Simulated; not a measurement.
# ClFHSSn: atomisation energy in Python

How much energy holds ClFHSSn together? The task is an atomisation energy, for ClFHSSn.

Program: an electronic-structure code through its Python package. Level of theory: r2SCAN/def2-TZVP. These are calculated values, not measurements.

### Step 1. The system

Bond lengths: F1–Sn2 1.926 Å, Sn2–S3 2.405 Å, Sn2–Cl4 2.318 Å, S3–H5 1.429 Å. Angles: F1–Sn2–S3 110.0°, F1–Sn2–Cl4 112.5°, S3–Sn2–Cl4 107.9°, Sn2–S3–H5 92.2°.

The script holds or builds the structure itself.

### Step 2. Script

The input, clfhssn_tae.py:

```python
from collections import Counter
import logging
import sys

import dft as az

logging.basicConfig(stream=sys.stdout, format='%(levelname)s %(message)s')
log = logging.getLogger('dft_job')
log.setLevel(logging.INFO)

BASIS_SET = 'def2-TZVP'
XC = 'r2scan'


def total_energy(molecule, charge=0, unpaired=0):
    calc = molecule.calculation().basis(gaussian=BASIS_SET).functional(XC)
    if charge:
        calc = calc.charge(charge)
    if unpaired:
        calc = calc.spin('collinear', total=unpaired)
    report = calc.run().report
    if report['published_state_doubts']:
        print('  doubts:', report['published_state_doubts'])
    return report['free_energy_ev']

GEOMETRY = '''
F    -1.27240   -1.03880    1.77510
Sn   -0.10520   -0.76330    0.26800
S     0.96910    1.38160    0.44280
Cl   -1.23500   -0.83290   -1.75480
H     1.69330    1.17980   -0.77260
'''


def main() -> None:
    system = az.Crystal.molecule()
    for line in GEOMETRY.strip().splitlines():
        symbol, *xyz = line.split()
        system = system.atom(symbol, [float(v) for v in xyz])

    unpaired = {'F': 1, 'Sn': 2, 'S': 2, 'Cl': 1, 'H': 1}
    counts = Counter(site.symbol for site in system.cartesian_sites)
    atom_energy = {s: total_energy(az.Crystal.molecule().atom(s, (0, 0, 0)), 0, unpaired[s]) for s in counts}
    whole = total_energy(system, 0, 1)
    for s, e in atom_energy.items():
        log.info(f'{s:2s} x{counts[s]}  {e:14.5f} eV')
    log.info(f'ClFHSSn: {whole:.5f} eV')
    split = sum(counts[s] * e for s, e in atom_energy.items()) - whole
    log.info(f'atomisation energy (no zero-point term): {split:.3f} eV, {split / sum(counts.values()):.3f} eV an atom')


if __name__ == '__main__':
    main()
```

### Step 3. Launch

On the command line:

```console
$ python clfhssn_tae.py
```

What it wrote:

```text
INFO F  x1     -2713.72719 eV
INFO Sn x1     -5832.23385 eV
INFO S  x1    -10832.40820 eV
INFO Cl x1    -12520.41819 eV
INFO H  x1       -13.60370 eV
INFO ClFHSSn: -31926.64725 eV
INFO atomisation energy (no zero-point term): 14.256 eV, 2.851 eV an atom
```

It took 29 s on 1 thread of Arm Neoverse V1, shared host; peak memory 0.34 GiB.

### Step 4. Run by run

One row for each of the 6 runs:

| run | system | unpaired or total moment | energy (eV) | <S²> | SCF cycles | CPU time (s) |
| --- | --- | --- | --- | --- | --- | --- |
| 1 | F | 1 | -2713.7272 | 0.75 | 13 | 0.55 |
| 2 | Sn | 2 | -5832.2338 | 2.00 | 25 | 2.8 |
| 3 | S | 2 | -10832.4082 | 2.01 | 38 | 2 |
| 4 | Cl | 1 | -12520.4182 | 0.76 | 27 | 1.3 |
| 5 | H | 1 | -13.6037 | 0.75 | 8 | 0.29 |
| 6 | ClFHSSn | 1 | -31926.6472 | 0.76 | 20 | 21 |

Totals carry meaning only in balanced differences at one level of theory.

### Step 5. Summary of results

| quantity | value |
| --- | --- |
| atomisation energy, no zero point | 14.256 eV |
| runs compared | 6 |

What this shows: Zero-point motion and spin-orbit terms of the atoms are left out, and both would lower it. 14.256 eV from the electronic energies, without the zero-point term. What to keep in mind:
- The geometry is a force-field or estimated start, not a minimum of this method, and the basis set is short of its limit. All parts are taken at fixed geometry, without zero-point energy.
- def2 sets replace the cores of elements past krypton by effective core potentials.
- The species is open-shell (spin multiplicity 2).
- The spin-orbit lowering of heavy atoms is left out.
